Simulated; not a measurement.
# Se started on an O site in orthorhombic Pca2_1 HfO2, 96 atoms, charge −1

Aim: let the atoms about the defect relax, then read the frontier levels and the spin by PBEsol and HSE06.

Method: density functional theory, PAW datasets, plane waves.

### 1 Starting point

96 atoms (32 Hf, 63 O, 1 Se); a = 10.457 Å, b = 10.035 Å, c = 10.083 Å, α = 90.00°, β = 90.00°, γ = 90.00°. All atoms were shaken off their sites by about 0.02 Å along each axis. Defect site 1: (0.617, 0.270, 0.500). Starting moments add up to 1 μB.

Plan of the steps: (2) PBEsol relaxation at the single k point (¼, ¼, ¼), on 1 × NVIDIA GB200 with 8 threads of Arm Neoverse-V2; (3) HSE06 single point at the single k point (¼, ¼, ¼), on 1 × NVIDIA GB200 with 8 threads of Arm Neoverse-V2.

### 2 PBEsol relaxation in the fixed cell

Input file in.yaml:

```yaml
crystal:
  lattice:
    - [10.456577, 0.000000, 0.000000]
    - [0.000000, 10.034553, 0.000000]
    - [0.000000, 0.000000, 10.083143]
  atoms:
    - { symbol: Hf, position: [0.016089, 0.134915, 0.122569] }
    - { symbol: Hf, position: [0.013477, 0.133229, 0.626864] }
    - { symbol: Hf, position: [0.016271, 0.632986, 0.121370] }
    - { symbol: Hf, position: [0.016766, 0.635166, 0.623734] }
    - { symbol: Hf, position: [0.517176, 0.134191, 0.126437] }
    - { symbol: Hf, position: [0.515247, 0.133643, 0.621641], spin: 0.125 }
    - { symbol: Hf, position: [0.514734, 0.630684, 0.123169] }
    - { symbol: Hf, position: [0.515457, 0.629640, 0.629694] }
    - { symbol: Hf, position: [0.484650, 0.363846, 0.374870], spin: 0.125 }
    - { symbol: Hf, position: [0.481488, 0.368261, 0.875491] }
    - { symbol: Hf, position: [0.484269, 0.868713, 0.368561] }
    - { symbol: Hf, position: [0.482623, 0.864551, 0.874103] }
    - { symbol: Hf, position: [0.989304, 0.367066, 0.375154] }
    - { symbol: Hf, position: [0.983802, 0.367018, 0.872729] }
    - { symbol: Hf, position: [0.983902, 0.866377, 0.374163] }
    - { symbol: Hf, position: [0.984255, 0.870104, 0.874865] }
    - { symbol: Hf, position: [0.267355, 0.366316, 0.124418] }
    - { symbol: Hf, position: [0.267569, 0.368002, 0.623024] }
    - { symbol: Hf, position: [0.264656, 0.871131, 0.123580] }
    - { symbol: Hf, position: [0.268295, 0.867402, 0.624298] }
    - { symbol: Hf, position: [0.767178, 0.365605, 0.123294] }
    - { symbol: Hf, position: [0.768120, 0.362715, 0.623694], spin: 0.125 }
    - { symbol: Hf, position: [0.765520, 0.868551, 0.126178] }
    - { symbol: Hf, position: [0.768556, 0.865876, 0.625977] }
    - { symbol: Hf, position: [0.237473, 0.136173, 0.374203] }
    - { symbol: Hf, position: [0.232871, 0.132449, 0.871651] }
    - { symbol: Hf, position: [0.231962, 0.632182, 0.372041] }
    - { symbol: Hf, position: [0.231995, 0.629430, 0.875203] }
    - { symbol: Hf, position: [0.735002, 0.134265, 0.375417], spin: 0.125 }
    - { symbol: Hf, position: [0.734912, 0.132893, 0.875147] }
    - { symbol: Hf, position: [0.731881, 0.633782, 0.371917] }
    - { symbol: Hf, position: [0.731585, 0.632909, 0.870270] }
    - { symbol: O, position: [0.182507, 0.034378, 0.051985] }
    - { symbol: O, position: [0.183192, 0.036263, 0.556270] }
    - { symbol: O, position: [0.181637, 0.537087, 0.056139] }
    - { symbol: O, position: [0.183739, 0.535588, 0.556689] }
    - { symbol: O, position: [0.684959, 0.035591, 0.053387] }
    - { symbol: O, position: [0.684020, 0.037699, 0.553663], spin: 0.125 }
    - { symbol: O, position: [0.683061, 0.535809, 0.053603] }
    - { symbol: O, position: [0.683516, 0.533984, 0.558846] }
    - { symbol: O, position: [0.317450, 0.464448, 0.306821] }
    - { symbol: O, position: [0.318117, 0.465850, 0.809530] }
    - { symbol: O, position: [0.315012, 0.961636, 0.302771] }
    - { symbol: O, position: [0.316237, 0.961130, 0.806300] }
    - { symbol: O, position: [0.816353, 0.466812, 0.306380] }
    - { symbol: O, position: [0.815835, 0.463335, 0.801841] }
    - { symbol: O, position: [0.813428, 0.964027, 0.307576] }
    - { symbol: O, position: [0.818115, 0.962097, 0.804113] }
    - { symbol: O, position: [0.433528, 0.466728, 0.052934] }
    - { symbol: O, position: [0.434200, 0.466773, 0.552290] }
    - { symbol: O, position: [0.432953, 0.965487, 0.055805] }
    - { symbol: O, position: [0.438382, 0.967671, 0.554070] }
    - { symbol: O, position: [0.936020, 0.462593, 0.055045] }
    - { symbol: O, position: [0.934025, 0.468213, 0.556583] }
    - { symbol: O, position: [0.931946, 0.965970, 0.053466] }
    - { symbol: O, position: [0.933132, 0.964825, 0.557130] }
    - { symbol: O, position: [0.066810, 0.040994, 0.305228] }
    - { symbol: O, position: [0.066243, 0.037992, 0.806714] }
    - { symbol: O, position: [0.064945, 0.535463, 0.306860] }
    - { symbol: O, position: [0.066895, 0.534321, 0.806933] }
    - { symbol: O, position: [0.568405, 0.039135, 0.303387] }
    - { symbol: O, position: [0.564244, 0.037492, 0.805093] }
    - { symbol: O, position: [0.568614, 0.535546, 0.301126] }
    - { symbol: O, position: [0.567359, 0.537506, 0.804941] }
    - { symbol: O, position: [0.382065, 0.232834, 0.249345] }
    - { symbol: O, position: [0.385145, 0.225913, 0.750376] }
    - { symbol: O, position: [0.381562, 0.732972, 0.248558] }
    - { symbol: O, position: [0.385171, 0.732383, 0.749468] }
    - { symbol: O, position: [0.882106, 0.230534, 0.248502] }
    - { symbol: O, position: [0.880736, 0.232931, 0.750002] }
    - { symbol: O, position: [0.881526, 0.730321, 0.246420] }
    - { symbol: O, position: [0.885740, 0.728273, 0.744218] }
    - { symbol: O, position: [0.133088, 0.271630, 0.248207] }
    - { symbol: O, position: [0.134632, 0.272186, 0.751912] }
    - { symbol: O, position: [0.130918, 0.776456, 0.252133] }
    - { symbol: O, position: [0.137067, 0.770266, 0.747120] }
    - { symbol: O, position: [0.631153, 0.273333, 0.251258], spin: 0.125 }
    - { symbol: O, position: [0.631947, 0.268341, 0.749430], spin: 0.125 }
    - { symbol: O, position: [0.634725, 0.770233, 0.248069] }
    - { symbol: O, position: [0.629464, 0.773439, 0.749058] }
    - { symbol: O, position: [0.118084, 0.268454, 0.501329] }
    - { symbol: O, position: [0.112338, 0.270204, 0.000607] }
    - { symbol: O, position: [0.116480, 0.772558, 0.498886] }
    - { symbol: O, position: [0.116728, 0.769361, 0.996665] }
    - { symbol: O, position: [0.614543, 0.270641, 0.997232] }
    - { symbol: O, position: [0.617767, 0.768432, 0.498669] }
    - { symbol: O, position: [0.616590, 0.769956, 0.002692] }
    - { symbol: O, position: [0.362211, 0.232226, 0.501139] }
    - { symbol: O, position: [0.366366, 0.230863, 0.999834] }
    - { symbol: O, position: [0.366239, 0.733631, 0.499815] }
    - { symbol: O, position: [0.367954, 0.730178, 0.000778] }
    - { symbol: O, position: [0.869831, 0.230754, 0.499661] }
    - { symbol: O, position: [0.865317, 0.228744, 0.002250] }
    - { symbol: O, position: [0.868069, 0.730728, 0.498885] }
    - { symbol: O, position: [0.867612, 0.729154, 0.002101] }
    - { symbol: Se, position: [0.617621, 0.270187, 0.500937], spin: 0.125 }
  symmetry: { detect: false }
kpoints:
  mp_grid: { grid: [1, 1, 1], shift: [0.25, 0.25, 0.25] }
hamiltonian:
  xc: pbesol
total_charge: -1
magnetization:
  spin_polarized: true
scf:
  occupations: { method: fermi_dirac, width: 0.01 }
relax:
  f_tol: 0.03
  max_steps: 80
  escape_saddle: false
  adjacent_minimum: "off"
output:
  forces: true
  eigenvalues: true
  populations: true
  charged_corrections: { epsilon: 28 }
```

On the command line:

```bash
$ dft run in.yaml --threads 8 --pin off --max-ram 118750MiB --runs-dir r --events-out ev --progress --plain --backend cuda --devices 0, --max-vram 170GiB
```

The log of this run was not kept. Its report gave:

| item | value |
| --- | --- |
| plane waves | 20751 |
| k points | 1 |
| bands | 737 |
| electrons | 1227 |
| SCF iterations of the last step | 5 |
| free energy (eV) | -540046.5117 |
| E at zero smearing (eV) | -540046.5117 |
| Fermi energy (eV) | 19.030 |
| magnetisation (μB) | 1.000 |
| largest force (eV/Å) | 0.019 on atom 6 |
| monopole term (eV) | 0.072 |

Run time: 19 s. Hardware: 1 × NVIDIA GB200 with 8 threads of Arm Neoverse-V2, shared host; peak host memory 2.3 GiB.

Recorded steps of the relaxation:

| accepted step | energy change (eV) | largest force component (eV/Å) | SCF cycles |
| --- | --- | --- | --- |
| 1 | 0.000 | 7.365 | 14 |
| 2 | -4.794 | 2.561 | 7 |
| 3 | -6.400 | 0.871 | 7 |
| 4 | -6.609 | 0.474 | 6 |
| 5 | -6.648 | 0.463 | 7 |
| 6 | -6.786 | 0.382 | 6 |
| 7 | -6.890 | 0.416 | 9 |
| 8 | -6.910 | 0.420 | 6 |
| 9 | -6.943 | 0.100 | 5 |
| 10 | -6.949 | 0.053 | 7 |
| 11 | -6.951 | 0.033 | 8 |
| 12 | -6.952 | 0.018 | 5 |

Largest shifts, less the median shift:

| atom | shift (Å) | dx | dy | dz |
| --- | --- | --- | --- | --- |
| Hf6 | 0.696 | -0.080 | -0.494 | 0.483 |
| O62 | 0.485 | 0.087 | -0.011 | 0.477 |
| O88 | 0.446 | -0.243 | 0.279 | -0.248 |
| Se96 | 0.398 | -0.305 | 0.064 | 0.247 |
| Hf9 | 0.370 | -0.230 | 0.112 | -0.268 |
| O52 | 0.328 | -0.209 | 0.105 | -0.230 |
| O44 | 0.317 | 0.179 | 0.175 | -0.194 |
| O50 | 0.293 | -0.159 | 0.198 | -0.146 |

Neighbours of the placed atom Se96, before and after:

| atom | before (Å) | after (Å) | own shift (Å) |
| --- | --- | --- | --- |
| Hf9 | 2.105 | 2.428 | 0.371 |
| Hf22 | 2.207 | 2.492 | 0.216 |
| O78 | 2.510 | 2.558 | 0.274 |
| Hf6 | 2.122 | 2.558 | 0.689 |
| Hf29 | 2.229 | 2.581 | 0.047 |
| O88 | 2.698 | 2.661 | 0.445 |
| O38 | 2.491 | 2.707 | 0.164 |
| O50 | 2.800 | 2.756 | 0.293 |

At the single k point (¼, ¼, ¼) the filled levels end at 18.763 eV and the empty ones begin at 19.297 eV, a spacing of 0.53 eV.

Largest Löwdin moments: Hf12 +0.31, Hf6 +0.28, Hf26 +0.03, Hf20 +0.03, Hf24 +0.03, Hf30 +0.02.

### 3 Single point with HSE06

Input file in.yaml:

```yaml
crystal:
  lattice:
    - [10.456577, 0.000000, 0.000000]
    - [0.000000, 10.034553, 0.000000]
    - [0.000000, 0.000000, 10.083143]
  atoms:
    - { symbol: Hf, position: [0.018203, 0.132977, 0.124450] }
    - { symbol: Hf, position: [0.014357, 0.133760, 0.623409] }
    - { symbol: Hf, position: [0.017770, 0.633959, 0.124836] }
    - { symbol: Hf, position: [0.016740, 0.638239, 0.621936] }
    - { symbol: Hf, position: [0.519652, 0.129474, 0.119555] }
    - { symbol: Hf, position: [0.508469, 0.084438, 0.668792], spin: 0.125 }
    - { symbol: Hf, position: [0.517412, 0.633593, 0.123132] }
    - { symbol: Hf, position: [0.516284, 0.634311, 0.621717] }
    - { symbol: Hf, position: [0.463482, 0.375069, 0.347543], spin: 0.125 }
    - { symbol: Hf, position: [0.490656, 0.362002, 0.871168] }
    - { symbol: Hf, position: [0.481146, 0.868619, 0.367813] }
    - { symbol: Hf, position: [0.485689, 0.856385, 0.874528] }
    - { symbol: Hf, position: [0.981626, 0.366074, 0.374110] }
    - { symbol: Hf, position: [0.990813, 0.370427, 0.879149] }
    - { symbol: Hf, position: [0.982685, 0.866534, 0.373934] }
    - { symbol: Hf, position: [0.986058, 0.866375, 0.873938] }
    - { symbol: Hf, position: [0.264670, 0.362736, 0.112242] }
    - { symbol: Hf, position: [0.264715, 0.372560, 0.619840] }
    - { symbol: Hf, position: [0.266840, 0.866442, 0.120890] }
    - { symbol: Hf, position: [0.267117, 0.867872, 0.618762] }
    - { symbol: Hf, position: [0.765106, 0.366225, 0.128666] }
    - { symbol: Hf, position: [0.779720, 0.372804, 0.638329], spin: 0.125 }
    - { symbol: Hf, position: [0.768089, 0.863972, 0.127710] }
    - { symbol: Hf, position: [0.766665, 0.862814, 0.625131] }
    - { symbol: Hf, position: [0.231512, 0.133265, 0.372186] }
    - { symbol: Hf, position: [0.235848, 0.136339, 0.866594] }
    - { symbol: Hf, position: [0.232908, 0.636865, 0.373620] }
    - { symbol: Hf, position: [0.234498, 0.632780, 0.869605] }
    - { symbol: Hf, position: [0.731909, 0.131119, 0.374069], spin: 0.125 }
    - { symbol: Hf, position: [0.745655, 0.132868, 0.887180] }
    - { symbol: Hf, position: [0.732064, 0.633263, 0.377010] }
    - { symbol: Hf, position: [0.735600, 0.634921, 0.877211] }
    - { symbol: O, position: [0.184729, 0.034519, 0.047853] }
    - { symbol: O, position: [0.180004, 0.037071, 0.551772] }
    - { symbol: O, position: [0.179998, 0.531562, 0.045812] }
    - { symbol: O, position: [0.179300, 0.539773, 0.551513] }
    - { symbol: O, position: [0.695913, 0.040810, 0.071810] }
    - { symbol: O, position: [0.679158, 0.026793, 0.564695], spin: 0.125 }
    - { symbol: O, position: [0.685527, 0.536534, 0.056635] }
    - { symbol: O, position: [0.689579, 0.543906, 0.563497] }
    - { symbol: O, position: [0.304253, 0.473190, 0.285130] }
    - { symbol: O, position: [0.321652, 0.464223, 0.804595] }
    - { symbol: O, position: [0.312490, 0.964718, 0.296800] }
    - { symbol: O, position: [0.334247, 0.978622, 0.786216] }
    - { symbol: O, position: [0.812661, 0.463759, 0.308702] }
    - { symbol: O, position: [0.822807, 0.466746, 0.816326] }
    - { symbol: O, position: [0.814204, 0.958443, 0.311343] }
    - { symbol: O, position: [0.820183, 0.964990, 0.804415] }
    - { symbol: O, position: [0.436825, 0.460302, 0.056511] }
    - { symbol: O, position: [0.419833, 0.486557, 0.536999] }
    - { symbol: O, position: [0.433815, 0.958736, 0.055782] }
    - { symbol: O, position: [0.419230, 0.978151, 0.530494] }
    - { symbol: O, position: [0.936004, 0.463723, 0.061118] }
    - { symbol: O, position: [0.935366, 0.467782, 0.555099] }
    - { symbol: O, position: [0.935859, 0.964082, 0.054371] }
    - { symbol: O, position: [0.932848, 0.963541, 0.554614] }
    - { symbol: O, position: [0.062675, 0.035281, 0.301906] }
    - { symbol: O, position: [0.071789, 0.033227, 0.802467] }
    - { symbol: O, position: [0.062375, 0.538128, 0.306944] }
    - { symbol: O, position: [0.069000, 0.536116, 0.799136] }
    - { symbol: O, position: [0.567127, 0.034227, 0.299800] }
    - { symbol: O, position: [0.573448, 0.036448, 0.851611] }
    - { symbol: O, position: [0.565211, 0.539762, 0.302676] }
    - { symbol: O, position: [0.569486, 0.533660, 0.803447] }
    - { symbol: O, position: [0.377595, 0.225621, 0.234946] }
    - { symbol: O, position: [0.386174, 0.233450, 0.739485] }
    - { symbol: O, position: [0.382637, 0.729998, 0.246503] }
    - { symbol: O, position: [0.378890, 0.726371, 0.746447] }
    - { symbol: O, position: [0.880893, 0.227108, 0.253340] }
    - { symbol: O, position: [0.893793, 0.233846, 0.757358] }
    - { symbol: O, position: [0.883028, 0.728603, 0.250302] }
    - { symbol: O, position: [0.885441, 0.728970, 0.751896] }
    - { symbol: O, position: [0.131394, 0.271688, 0.246846] }
    - { symbol: O, position: [0.136621, 0.271949, 0.748225] }
    - { symbol: O, position: [0.133011, 0.769869, 0.248608] }
    - { symbol: O, position: [0.134507, 0.773499, 0.748407] }
    - { symbol: O, position: [0.630035, 0.270741, 0.251150], spin: 0.125 }
    - { symbol: O, position: [0.647289, 0.262695, 0.770753], spin: 0.125 }
    - { symbol: O, position: [0.633494, 0.769334, 0.249652] }
    - { symbol: O, position: [0.636863, 0.768195, 0.754224] }
    - { symbol: O, position: [0.105907, 0.270030, 0.500394] }
    - { symbol: O, position: [0.120397, 0.266520, 0.996938] }
    - { symbol: O, position: [0.116691, 0.773697, 0.498648] }
    - { symbol: O, position: [0.119339, 0.768917, 0.998118] }
    - { symbol: O, position: [0.620535, 0.272964, 0.007916] }
    - { symbol: O, position: [0.613028, 0.771723, 0.498928] }
    - { symbol: O, position: [0.621575, 0.770325, 0.002156] }
    - { symbol: O, position: [0.339796, 0.260076, 0.475775] }
    - { symbol: O, position: [0.371021, 0.227417, 0.989348] }
    - { symbol: O, position: [0.364520, 0.738634, 0.495676] }
    - { symbol: O, position: [0.368369, 0.725382, 0.996963] }
    - { symbol: O, position: [0.864263, 0.229013, 0.505272] }
    - { symbol: O, position: [0.873680, 0.233613, 0.006508] }
    - { symbol: O, position: [0.867986, 0.729742, 0.499279] }
    - { symbol: O, position: [0.870474, 0.729557, 0.000908] }
    - { symbol: Se, position: [0.589316, 0.276619, 0.524684], spin: 0.125 }
  symmetry: { detect: false }
kpoints:
  mp_grid: { grid: [1, 1, 1], shift: [0.25, 0.25, 0.25] }
hamiltonian:
  xc: hse06
total_charge: -1
magnetization:
  spin_polarized: true
scf:
  occupations: { method: fermi_dirac, width: 0.01 }
output:
  forces: true
  eigenvalues: true
  populations: true
  charged_corrections: { epsilon: 28 }
  eigenstates: { kpoints: [[0.25, 0.25, 0.25]], e_range: [-6.0, 6.0], localisation: true }
```

On the command line:

```bash
$ dft run in.yaml --threads 8 --pin off --max-ram 118750MiB --runs-dir r --events-out ev --progress --plain --backend cuda --devices 0, --max-vram 170GiB
```

Only the run's report was kept, not its log:

| item | value |
| --- | --- |
| plane waves | 20751 |
| k points | 1 |
| bands | 737 |
| electrons | 1227 |
| SCF iterations | 34 |
| outer exchange loops | 3 |
| free energy (eV) | -544455.3439 |
| E at zero smearing (eV) | -544455.3439 |
| Fermi energy (eV) | 19.404 |
| magnetisation (μB) | 1.000 |
| largest force (eV/Å) | 0.396 on atom 12 |
| monopole term (eV) | 0.072 |

Wall time 1.7 min (1 × NVIDIA GB200 with 8 threads of Arm Neoverse-V2, shared host); peak host memory 5.7 GiB.

Spacing of the frontier levels at the single k point (¼, ¼, ¼): 1.48 eV (18.663 to 20.146 eV).

Frontier states and how far they spread:

| level (eV) | spin | filling | atoms sharing it | main element | its share | largest atom |
| --- | --- | --- | --- | --- | --- | --- |
| 0.00 | up | 1.00 | 8.3 | Hf | 0.55 | Hf12 (0.23) |
| 1.48 | down | 0.00 | 30.5 | Hf | 0.59 | Hf6 (0.10) |
| 1.62 | up | 0.00 | 49.7 | Hf | 0.60 | – |
| 1.65 | down | 0.00 | 57.1 | Hf | 0.60 | – |
| 1.70 | up | 0.00 | 47.3 | Hf | 0.59 | – |
| 1.74 | down | 0.00 | 55.4 | Hf | 0.59 | – |
| 1.81 | up | 0.00 | 47.0 | Hf | 0.59 | – |
| 1.82 | down | 0.00 | 44.4 | Hf | 0.60 | – |

The largest force by HSE06 is 0.40 eV/Å, on Hf12: the geometry is not this level's minimum.

Where the spin sits (Löwdin, μB): Hf12 +0.35, Hf6 +0.32, Hf26 +0.02, Hf20 +0.02, Hf24 +0.02, O52 +0.02.

### 4 Summary of results

| level | time | top filled to lowest empty (eV) | moment (μB) |
| --- | --- | --- | --- |
| PBEsol, relaxation | 19 s (GPU) | 0.53 | 1.00 |
| HSE06 | 1.7 min (GPU) | 1.48 | 1.00 |

```
            quantity                              value
          relaxation  12 recorded steps, 6.95 eV gained
       largest shift                       0.70 Å (Hf6)
largest local moment                     +0.35 μB on Hf
```

**Reading.** The relaxation lowers the energy by 6.95 eV; the largest shift is 0.70 Å (Hf6). At the same k points, PBEsol gives a spacing 0.95 eV smaller than the 1.48 eV of HSE06. In a defect cell this spacing can involve defect levels, so it need not be the gap. No spin–orbit coupling is included; with elements this heavy it would shift the edges.
